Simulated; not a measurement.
# Ca2AgF: the cost of one run

Method: DFT PBE, scalar-relativistic, plane waves, PAW.

1 further run of the same task is left out (it didn't finish). Runs told in other sessions of the task aren't counted.

## 1. Starting point

The structure is tetragonal, space group P4/mmm (No. 123). The conventional cell has a = 3.479 Å, b = 3.479 Å, c = 7.493 Å, α = 90.00°, β = 90.00°, γ = 90.00°. Ca (site symmetry 4mm) has 4 F at 3.08 Å and 4 Ag at 3.11 Å and 4 Ca at 3.48 Å in its first shell of neighbours. Ag (site symmetry 4/mmm) is surrounded by 8 Ca at 3.11 Å and 4 Ag at 3.48 Å. Around F (site symmetry 4/mmm) lie 8 Ca at 3.08 Å.

Coordinates:

```xyz
4
Lattice="3.4793 0.0000 0.0000 0.0000 3.4793 0.0000 0.0000 0.0000 7.4932" Properties=species:S:1:pos:R:3 pbc="T T T"
Ca    1.7396    1.7396    1.8988
Ca    1.7396    1.7396    5.5944
Ag    0.0000    0.0000    0.0000
F     0.0000    0.0000    3.7466
```

The cell was relaxed beforehand at this level, from a database cell with other species swapped in; it needn't be the stable form of this composition. At a tolerance of 0.05 Å it has space group P4/mmm (No. 123); it has 22.68 Å³/atom, an uncorrected energy of -1.16 eV/atom over the elements.

## 2. Electronic structure at the relaxed geometry

input.yaml

```yaml
crystal:
  lattice:
    - [3.479282683, 0.0, 0.0]
    - [0.0, 3.479282683, 0.0]
    - [0.0, 0.0, 7.4931697576]
  atoms:
    - { symbol: Ca, position: [0.5, 0.5, 0.2534051513] }
    - { symbol: Ca, position: [0.5, 0.5, 0.7465948487] }
    - { symbol: Ag, position: [0.0, 0.0, 0.0] }
    - { symbol: F, position: [0.0, 0.0, 0.5] }
basis:
  ecutwfc: 420
kpoints:
  mp_grid: { grid: [14, 14, 6] }
  band_path:
    path:
      - [[0.0, 0.0, 0.0], [0.0, 0.5, 0.0], [0.5, 0.5, 0.0], [0.0, 0.0, 0.0], [0.0, 0.0, 0.5], [0.0, 0.5, 0.5], [0.5, 0.5, 0.5], [0.0, 0.0, 0.5]]
      - [[0.0, 0.5, 0.0], [0.0, 0.5, 0.5]]
      - [[0.5, 0.5, 0.0], [0.5, 0.5, 0.5]]
    npoints: 14
hamiltonian:
  xc: pbe
scf:
  occupations: { method: gaussian, width: 0.1 }
  n_extra_bands: 10
output:
  forces: true
  stress: true
  eigenvalues: true
  populations: true
  dos: { projected: true, de: 0.02, nscf_kmesh: { grid: [17, 17, 8] } }
  bader: true
  write_density: true
  write_potential: true
  elf: true
  volumetric_format: npy
```

The run is started by

```sh
$ dft run input.yaml --threads 1 --pin off --max-ram 2560MiB --backend cpu --events-out ev --progress --plain --runs-dir out
```

Q: Estimate wall time and peak memory on 1 thread of Intel Xeon 6975P-C (Granite Rapids), shared host.

About 35 s, with a peak of 0.75 GiB.
